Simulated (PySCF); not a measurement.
# C₃H₅BrGe: core binding energies at several levels of theory, part 2 of 3

PySCF 2.14.0. Atoms count from 0.

### 6 Core-electron binding energies: PBE, X2C

Job settings and geometry (Å):

```
{"job": {"kind": "xps", "xc": "PBE"}, "charge": 0, "multiplicity": 1}
C     -1.515225     0.535188     0.134634
C     -0.101627     0.261444    -0.036629
C      1.085654     0.025973    -0.173574
Ge     2.934510    -0.294474    -0.316865
Br     3.829808    -0.248489     1.816654
H     -1.698396     1.045565     1.093022
H     -1.893215     1.181865    -0.672216
H     -2.100435    -0.397305     0.128540
H      3.216735    -1.688601    -0.887111
H      3.619719     0.816586    -1.120940
```

Method: delta-SCF UKS PBE, pcX-2 on the ionised atom, pcseg-1 elsewhere, spin-free X2C.

The log of the run:

```text
ground state, core basis on atom 0 (C), 152 functions
  cycle   1  E = -4809.07585775  |g| = 5.10e-01
  cycle   2  E = -4808.98785625  |g| = 7.28e-01
  cycle   3  E = -4809.14795723  |g| = 7.03e-02
  cycle   4  E = -4809.14953552  |g| = 2.99e-02
  cycle   5  E = -4809.14975133  |g| = 7.92e-03
  cycle   6  E = -4809.14976329  |g| = 5.78e-03
  cycle   7  E = -4809.14977121  |g| = 1.64e-03
  cycle   8  E = -4809.14977306  |g| = 1.83e-04
  E(ground) = -4809.15539816 Eh
hole in C 1s of atom 0
  cycle   1  E = -4797.90803026  |g| = 1.52e+00
  cycle   2  E = -4789.83204601  |g| = 3.32e+00
  cycle   3  E = -4797.33051742  |g| = 1.15e+00
  cycle   4  E = -4798.18043514  |g| = 7.54e-01
  cycle   5  E = -4798.33341371  |g| = 4.33e-01
  cycle   6  E = -4798.42708509  |g| = 2.27e-01
  cycle   7  E = -4798.45703998  |g| = 4.37e-02
  cycle   8  E = -4798.45793592  |g| = 1.98e-02
  cycle   9  E = -4798.45820836  |g| = 5.35e-03
  cycle  10  E = -4798.45822628  |g| = 1.05e-03
  cycle  11  E = -4798.45822763  |g| = 2.06e-04
  E(ion) = -4798.46385482 Eh   <S^2> = 0.7599   hole on atom = 1.000   binding energy = 290.932 eV
ground state, core basis on atom 1 (C), 152 functions
  cycle   1  E = -4809.15486604  |g| = 7.47e-02
  cycle   2  E = -4809.15426033  |g| = 5.25e-02
  cycle   3  E = -4809.15287768  |g| = 9.02e-02
  cycle   4  E = -4809.15490920  |g| = 1.48e-02
  cycle   5  E = -4809.15497061  |g| = 6.82e-04
  cycle   6  E = -4809.15497413  |g| = 2.06e-04
  E(ground) = -4809.16044614 Eh
hole in C 1s of atom 1
  cycle   1  E = -4797.92868993  |g| = 1.53e+00
  cycle   2  E = -4791.84995920  |g| = 2.94e+00
  cycle   3  E = -4797.65819821  |g| = 1.07e+00
  cycle   4  E = -4798.13119241  |g| = 8.81e-01
  cycle   5  E = -4798.41593270  |g| = 4.23e-01
  cycle   6  E = -4798.50214916  |g| = 8.82e-02
  cycle   7  E = -4798.50588140  |g| = 3.69e-02
  cycle   8  E = -4798.50686957  |g| = 1.42e-02
  cycle   9  E = -4798.50700197  |g| = 4.38e-03
  cycle  10  E = -4798.50701818  |g| = 1.19e-03
  cycle  11  E = -4798.50701991  |g| = 7.50e-04
  cycle  12  E = -4798.50702065  |g| = 2.28e-04
  E(ion) = -4798.51255285 Eh   <S^2> = 0.7827   hole on atom = 1.000   binding energy = 289.744 eV
ground state, core basis on atom 2 (C), 152 functions
  cycle   1  E = -4809.15504927  |g| = 7.88e-02
  cycle   2  E = -4809.15212243  |g| = 1.11e-01
  cycle   3  E = -4809.15370671  |g| = 7.90e-02
  cycle   4  E = -4809.15531469  |g| = 6.73e-03
  cycle   5  E = -4809.15532602  |g| = 3.78e-04
  E(ground) = -4809.16099535 Eh
hole in C 1s of atom 2
  cycle   1  E = -4797.94850373  |g| = 1.53e+00
  cycle   2  E = -4791.23333418  |g| = 2.95e+00
  cycle   3  E = -4797.18044680  |g| = 1.30e+00
  cycle   4  E = -4798.45189578  |g| = 3.85e-01
  cycle   5  E = -4798.37225048  |g| = 5.45e-01
  cycle   6  E = -4798.53031596  |g| = 5.80e-02
  cycle   7  E = -4798.53235441  |g| = 1.66e-02
  cycle   8  E = -4798.53246810  |g| = 7.17e-03
  cycle   9  E = -4798.53250337  |g| = 2.95e-03
  cycle  10  E = -4798.53251058  |g| = 6.93e-04
  cycle  11  E = -4798.53250955  |g| = 4.02e-04
  E(ion) = -4798.53815289 Eh   <S^2> = 0.7780   hole on atom = 1.000   binding energy = 289.062 eV
```

Run time: 14 s. Hardware: 1 thread of Arm Neoverse V1, shared host; peak memory 0.47 GiB.

The holes in one table. −ε is the ground-state orbital energy:

```
     hole  stands for                environment  ΔSCF (eV)  −ε (eV)   ⟨S²⟩
C1s on C0          C0  propargylic methyl carbon     290.93    270.0  0.760
C1s on C1          C1              alkyne carbon     289.74    269.6  0.783
C1s on C2          C2              alkyne carbon     289.06    269.1  0.778
```

### 7 X-ray photoelectron lines: HF, X2C

The job, as its differences from that of step 6:

```diff
@@ -1,2 +1,2 @@
-{"job": {"kind": "xps", "xc": "PBE"}, "charge": 0, "multiplicity": 1}
+{"job": {"kind": "xps", "xc": "HF"}, "charge": 0, "multiplicity": 1}
 C     -1.515225     0.535188     0.134634
```

Level: delta-SCF UKS HF, pcX-2 on the ionised atom, pcseg-1 elsewhere, spin-free X2C.

The log of the run:

```text
ground state, core basis on atom 0 (C), 152 functions
  cycle   1  E = -4805.67639919  |g| = 4.11e-01
  cycle   2  E = -4805.73769237  |g| = 1.56e-01
  cycle   3  E = -4805.74493013  |g| = 4.70e-02
  cycle   4  E = -4805.74575449  |g| = 1.90e-02
  cycle   5  E = -4805.74585092  |g| = 3.52e-03
  cycle   6  E = -4805.74585741  |g| = 8.75e-04
  cycle   7  E = -4805.74585799  |g| = 3.24e-04
  E(ground) = -4805.74585799 Eh
hole in C 1s of atom 0
  cycle   1  E = -4794.47629658  |g| = 1.49e+00
  cycle   2  E = -4794.83512006  |g| = 7.32e-01
  cycle   3  E = -4795.01122961  |g| = 1.43e-01
  cycle   4  E = -4795.01904331  |g| = 6.43e-02
  cycle   5  E = -4795.02118449  |g| = 1.66e-02
  cycle   6  E = -4795.02183093  |g| = 1.15e-02
  cycle   7  E = -4795.03811634  |g| = 3.40e-01
  cycle   8  E = -4795.03035385  |g| = 1.96e-01
  cycle   9  E = -4795.02829644  |g| = 1.44e-01
  cycle  10  E = -4795.01967192  |g| = 2.00e-01
  cycle  11  E = -4795.02172524  |g| = 1.48e-01
  cycle  12  E = -4795.02172701  |g| = 5.86e-02
  cycle  13  E = -4795.02175378  |g| = 4.40e-02
  cycle  14  E = -4795.03669216  |g| = 4.01e-01
  cycle  15  E = -4795.03011546  |g| = 2.80e-01
  cycle  16  E = -4795.05824583  |g| = 8.15e-01
  cycle  17  E = -4795.06714974  |g| = 8.93e-01
  cycle  18  E = -4795.06172518  |g| = 8.46e-01
  cycle  19  E = -4795.05029788  |g| = 7.18e-01
  cycle  20  E = -4795.04808311  |g| = 6.92e-01
  cycle  21  E = -4795.02350894  |g| = 1.49e-01
  cycle  22  E = -4795.02044221  |g| = 1.62e-01
  cycle  23  E = -4795.02041997  |g| = 1.43e-01
  cycle  24  E = -4795.02064669  |g| = 1.05e-01
  cycle  25  E = -4795.02065109  |g| = 1.03e-01
  cycle  26  E = -4795.02087806  |g| = 7.23e-02
  cycle  27  E = -4795.02095123  |g| = 7.61e-02
  cycle  28  E = -4795.02051427  |g| = 1.00e-01
  cycle  29  E = -4795.01892913  |g| = 1.60e-01
  cycle  30  E = -4795.02072466  |g| = 7.60e-02
  cycle  31  E = -4795.02114691  |g| = 1.24e-01
  cycle  32  E = -4795.02065022  |g| = 8.12e-02
  cycle  33  E = -4795.02042910  |g| = 9.99e-02
  cycle  34  E = -4795.02059927  |g| = 7.98e-02
  cycle  35  E = -4795.02063200  |g| = 8.32e-02
  cycle  36  E = -4795.02067597  |g| = 1.37e-01
  cycle  37  E = -4795.02057406  |g| = 9.12e-02
  cycle  38  E = -4795.02057330  |g| = 8.14e-02
  cycle  39  E = -4795.02055001  |g| = 8.08e-02
  cycle  40  E = -4795.02050027  |g| = 8.59e-02
  cycle  41  E = -4795.02050142  |g| = 8.60e-02
  cycle  42  E = -4795.02040655  |g| = 1.47e-01
  cycle  43  E = -4795.02044798  |g| = 8.60e-02
  cycle  44  E = -4795.02046667  |g| = 8.80e-02
  cycle  45  E = -4795.02051280  |g| = 8.34e-02
  cycle  46  E = -4795.02050975  |g| = 8.61e-02
  cycle  47  E = -4795.02050603  |g| = 8.11e-02
  cycle  48  E = -4795.02048668  |g| = 8.14e-02
  cycle  49  E = -4795.02054257  |g| = 8.22e-02
  cycle  50  E = -4795.02050889  |g| = 8.12e-02
hole again with damping 0.5
  cycle   1  E = -4794.47629658  |g| = 1.49e+00
  cycle   2  E = -4794.83512006  |g| = 7.32e-01
  cycle   3  E = -4795.01366714  |g| = 1.37e-01
  cycle   4  E = -4795.01974425  |g| = 4.76e-02
  cycle   5  E = -4795.02058170  |g| = 2.80e-02
  cycle   6  E = -4795.02124370  |g| = 1.62e-02
  cycle   7  E = -4795.02160192  |g| = 1.05e-02
  cycle   8  E = -4795.02189740  |g| = 4.06e-03
  cycle   9  E = -4795.02206212  |g| = 5.05e-03
  cycle  10  E = -4795.02279437  |g| = 2.02e-02
  cycle  11  E = -4795.02239473  |g| = 1.35e-02
  cycle  12  E = -4795.02221252  |g| = 1.70e-02
  cycle  13  E = -4795.02202794  |g| = 1.14e-02
  cycle  14  E = -4795.02255343  |g| = 1.60e-02
  cycle  15  E = -4795.02197297  |g| = 1.41e-02
  cycle  16  E = -4795.01880081  |g| = 1.12e-01
  cycle  17  E = -4795.01732785  |g| = 1.34e-01
  cycle  18  E = -4795.01667576  |g| = 1.45e-01
  cycle  19  E = -4795.02251947  |g| = 8.77e-02
  cycle  20  E = -4795.05096859  |g| = 6.10e-01
  cycle  21  E = -4795.02416202  |g| = 1.32e-01
  cycle  22  E = -4795.02495407  |g| = 1.32e-01
  cycle  23  E = -4795.02299097  |g| = 7.99e-02
  cycle  24  E = -4795.02286206  |g| = 6.46e-02
  cycle  25  E = -4795.02228825  |g| = 4.37e-02
  cycle  26  E = -4795.02219656  |g| = 4.02e-02
  cycle  27  E = -4795.02218901  |g| = 3.46e-02
  cycle  28  E = -4795.02218628  |g| = 2.43e-02
  cycle  29  E = -4795.02223077  |g| = 1.87e-02
  cycle  30  E = -4795.02226614  |g| = 1.54e-02
  cycle  31  E = -4795.02229265  |g| = 1.13e-02
  cycle  32  E = -4795.02230942  |g| = 8.37e-03
  cycle  33  E = -4795.02232823  |g| = 3.50e-03
  cycle  34  E = -4795.02237849  |g| = 2.30e-03
  cycle  35  E = -4795.02237276  |g| = 2.02e-03
  cycle  36  E = -4795.02232580  |g| = 2.06e-03
  cycle  37  E = -4795.02232686  |g| = 5.84e-04
  cycle  38  E = -4795.02232708  |g| = 1.82e-04
  E(ion) = -4795.02232708 Eh   <S^2> = 0.8387   hole on atom = 1.000   binding energy = 291.802 eV
ground state, core basis on atom 1 (C), 152 functions
  cycle   1  E = -4805.75253755  |g| = 3.07e-02
  cycle   2  E = -4805.75265088  |g| = 4.92e-03
  cycle   3  E = -4805.75265675  |g| = 2.65e-03
  cycle   4  E = -4805.75265835  |g| = 5.74e-04
  cycle   5  E = -4805.75265846  |g| = 2.73e-04
  E(ground) = -4805.75265846 Eh
hole in C 1s of atom 1
  cycle   1  E = -4794.49205139  |g| = 1.50e+00
  cycle   2  E = -4794.69804877  |g| = 1.02e+00
  cycle   3  E = -4795.04477708  |g| = 2.30e-01
  cycle   4  E = -4795.06769423  |g| = 6.51e-02
  cycle   5  E = -4795.07077856  |g| = 2.90e-02
  cycle   6  E = -4795.07309716  |g| = 2.68e-02
  cycle   7  E = -4795.07623117  |g| = 2.51e-02
  cycle   8  E = -4795.08465370  |g| = 1.68e-02
  cycle   9  E = -4795.08539071  |g| = 3.75e-03
  cycle  10  E = -4795.08542951  |g| = 1.99e-03
  cycle  11  E = -4795.08542467  |g| = 1.95e-03
  cycle  12  E = -4795.08544105  |g| = 8.08e-04
  cycle  13  E = -4795.08544415  |g| = 7.43e-05
  E(ion) = -4795.08544415 Eh   <S^2> = 1.2883   hole on atom = 1.000   binding energy = 290.270 eV
ground state, core basis on atom 2 (C), 152 functions
  cycle   1  E = -4805.75425819  |g| = 2.99e-02
  cycle   2  E = -4805.75435002  |g| = 1.27e-02
  cycle   3  E = -4805.75438126  |g| = 6.41e-03
  cycle   4  E = -4805.75439111  |g| = 2.92e-04
  E(ground) = -4805.75439111 Eh
hole in C 1s of atom 2
  cycle   1  E = -4794.52455256  |g| = 1.50e+00
  cycle   2  E = -4794.73751442  |g| = 1.01e+00
  cycle   3  E = -4795.08354671  |g| = 2.17e-01
  cycle   4  E = -4795.10373540  |g| = 5.59e-02
  cycle   5  E = -4795.10601404  |g| = 2.53e-02
  cycle   6  E = -4795.10793200  |g| = 2.21e-02
  cycle   7  E = -4795.11104472  |g| = 1.81e-02
  cycle   8  E = -4795.11447840  |g| = 1.07e-02
  cycle   9  E = -4795.11476342  |g| = 2.04e-03
  cycle  10  E = -4795.11477176  |g| = 9.78e-04
  cycle  11  E = -4795.11477403  |g| = 4.41e-04
  E(ion) = -4795.11477403 Eh   <S^2> = 1.1131   hole on atom = 1.000   binding energy = 289.519 eV
```

It took 75 s on 1 thread of Arm Neoverse V1, shared host; peak memory 0.54 GiB.

Binding energies by hole, beside the orbital energy of the ground state; the difference holds orbital relaxation and, for a density functional, its self-interaction error:

```
     hole  stands for                environment          ΔSCF (eV)  −ε (eV)   ⟨S²⟩
C1s on C0          C0  propargylic methyl carbon             291.80    306.7  0.839
C1s on C1          C1              alkyne carbon  290.27 (doubtful)    306.4  1.288
C1s on C2          C2              alkyne carbon  289.52 (doubtful)    305.6  1.113
```

Doubtful: the ion did not converge, its hole moved, or its ⟨S²⟩ is well above 0.75.

### 8 Core-electron binding energies: SCAN, X2C

The job, as its differences from that of step 7:

```diff
@@ -1,2 +1,2 @@
-{"job": {"kind": "xps", "xc": "HF"}, "charge": 0, "multiplicity": 1}
+{"job": {"kind": "xps", "basis": "pcX-1"}, "charge": 0, "multiplicity": 1}
 C     -1.515225     0.535188     0.134634
```

With the program's defaults for keys left out, this is: delta-SCF UKS SCAN, pcX-1 on the ionised atom, pcseg-1 elsewhere, spin-free X2C.

The log of the run:

```text
ground state, core basis on atom 0 (C), 131 functions
  cycle   1  E = -4809.79763863  |g| = 4.74e-01
  cycle   2  E = -4809.75249825  |g| = 5.95e-01
  cycle   3  E = -4809.86050770  |g| = 5.78e-02
  cycle   4  E = -4809.86141884  |g| = 3.11e-02
  cycle   5  E = -4809.86152969  |g| = 2.29e-02
  cycle   6  E = -4809.86167587  |g| = 4.30e-03
  cycle   7  E = -4809.86167864  |g| = 7.37e-04
  cycle   8  E = -4809.86167822  |g| = 1.63e-04
  E(ground) = -4810.14014790 Eh
hole in C 1s of atom 0
  cycle   1  E = -4798.58358710  |g| = 1.50e+00
  cycle   2  E = -4792.46110312  |g| = 3.15e+00
  cycle   3  E = -4798.40925776  |g| = 9.52e-01
  cycle   4  E = -4798.86162854  |g| = 7.32e-01
  cycle   5  E = -4799.06648930  |g| = 3.21e-01
  cycle   6  E = -4799.12359870  |g| = 1.43e-01
  cycle   7  E = -4799.13626064  |g| = 2.66e-02
  cycle   8  E = -4799.13665111  |g| = 9.43e-03
  cycle   9  E = -4799.13671508  |g| = 3.26e-03
  cycle  10  E = -4799.13672749  |g| = 2.03e-03
  cycle  11  E = -4799.13673551  |g| = 1.14e-03
  cycle  12  E = -4799.13673877  |g| = 6.28e-04
  cycle  13  E = -4799.13674161  |g| = 3.74e-04
  E(ion) = -4799.41434048 Eh   <S^2> = 0.7691   hole on atom = 1.000   binding energy = 291.864 eV
ground state, core basis on atom 1 (C), 131 functions
  cycle   1  E = -4809.86250536  |g| = 4.72e-02
  cycle   2  E = -4809.86091948  |g| = 9.13e-02
  cycle   3  E = -4809.86279782  |g| = 2.87e-02
  cycle   4  E = -4809.86302176  |g| = 3.56e-03
  cycle   5  E = -4809.86302036  |g| = 1.05e-03
  cycle   6  E = -4809.86302075  |g| = 1.64e-04
  E(ground) = -4810.14204357 Eh
hole in C 1s of atom 1
  cycle   1  E = -4798.60176756  |g| = 1.51e+00
  cycle   2  E = -4793.08872988  |g| = 2.74e+00
  cycle   3  E = -4798.43366886  |g| = 9.95e-01
  cycle   4  E = -4798.90967609  |g| = 7.42e-01
  cycle   5  E = -4799.11105912  |g| = 3.82e-01
  cycle   6  E = -4799.18075003  |g| = 7.24e-02
  cycle   7  E = -4799.18353975  |g| = 2.82e-02
  cycle   8  E = -4799.18432814  |g| = 1.25e-02
  cycle   9  E = -4799.18456701  |g| = 7.81e-03
  cycle  10  E = -4799.18471624  |g| = 4.69e-03
  cycle  11  E = -4799.18480844  |g| = 2.29e-03
  cycle  12  E = -4799.18481925  |g| = 9.61e-04
  cycle  13  E = -4799.18481952  |g| = 3.51e-04
  E(ion) = -4799.46207701 Eh   <S^2> = 0.8571   hole on atom = 1.000   binding energy = 290.617 eV
ground state, core basis on atom 2 (C), 131 functions
  cycle   1  E = -4809.86204766  |g| = 6.68e-02
  cycle   2  E = -4809.85384248  |g| = 1.88e-01
  cycle   3  E = -4809.86308464  |g| = 9.71e-03
  cycle   4  E = -4809.86311113  |g| = 4.03e-03
  cycle   5  E = -4809.86311193  |g| = 7.26e-04
  cycle   6  E = -4809.86311227  |g| = 2.07e-04
  E(ground) = -4810.14206195 Eh
hole in C 1s of atom 2
  cycle   1  E = -4798.62217625  |g| = 1.51e+00
  cycle   2  E = -4795.42836993  |g| = 2.48e+00
  cycle   3  E = -4798.84327131  |g| = 6.91e-01
  cycle   4  E = -4799.05398452  |g| = 5.83e-01
  cycle   5  E = -4799.17189762  |g| = 2.78e-01
  cycle   6  E = -4799.20688861  |g| = 6.06e-02
  cycle   7  E = -4799.20935862  |g| = 1.93e-02
  cycle   8  E = -4799.20984661  |g| = 9.30e-03
  cycle   9  E = -4799.21007361  |g| = 6.02e-03
  cycle  10  E = -4799.21017907  |g| = 3.26e-03
  cycle  11  E = -4799.21019596  |g| = 1.43e-03
  cycle  12  E = -4799.21019596  |g| = 5.36e-04
  cycle  13  E = -4799.21019785  |g| = 1.70e-04
  E(ion) = -4799.48725996 Eh   <S^2> = 0.8359   hole on atom = 1.000   binding energy = 289.932 eV
```

Run time: 18 s. Hardware: 1 thread of Arm Neoverse V1, shared host; peak memory 0.39 GiB.

The holes in one table. −ε is the ground-state orbital energy:

```
     hole  stands for                environment          ΔSCF (eV)  −ε (eV)   ⟨S²⟩
C1s on C0          C0  propargylic methyl carbon             291.86    274.5  0.769
C1s on C1          C1              alkyne carbon  290.62 (doubtful)    274.0  0.857
C1s on C2          C2              alkyne carbon             289.93    273.5  0.836
```

Doubtful: the ion did not converge, its hole moved, or its ⟨S²⟩ is well above 0.75.

(Continued in part 3 of 3.)
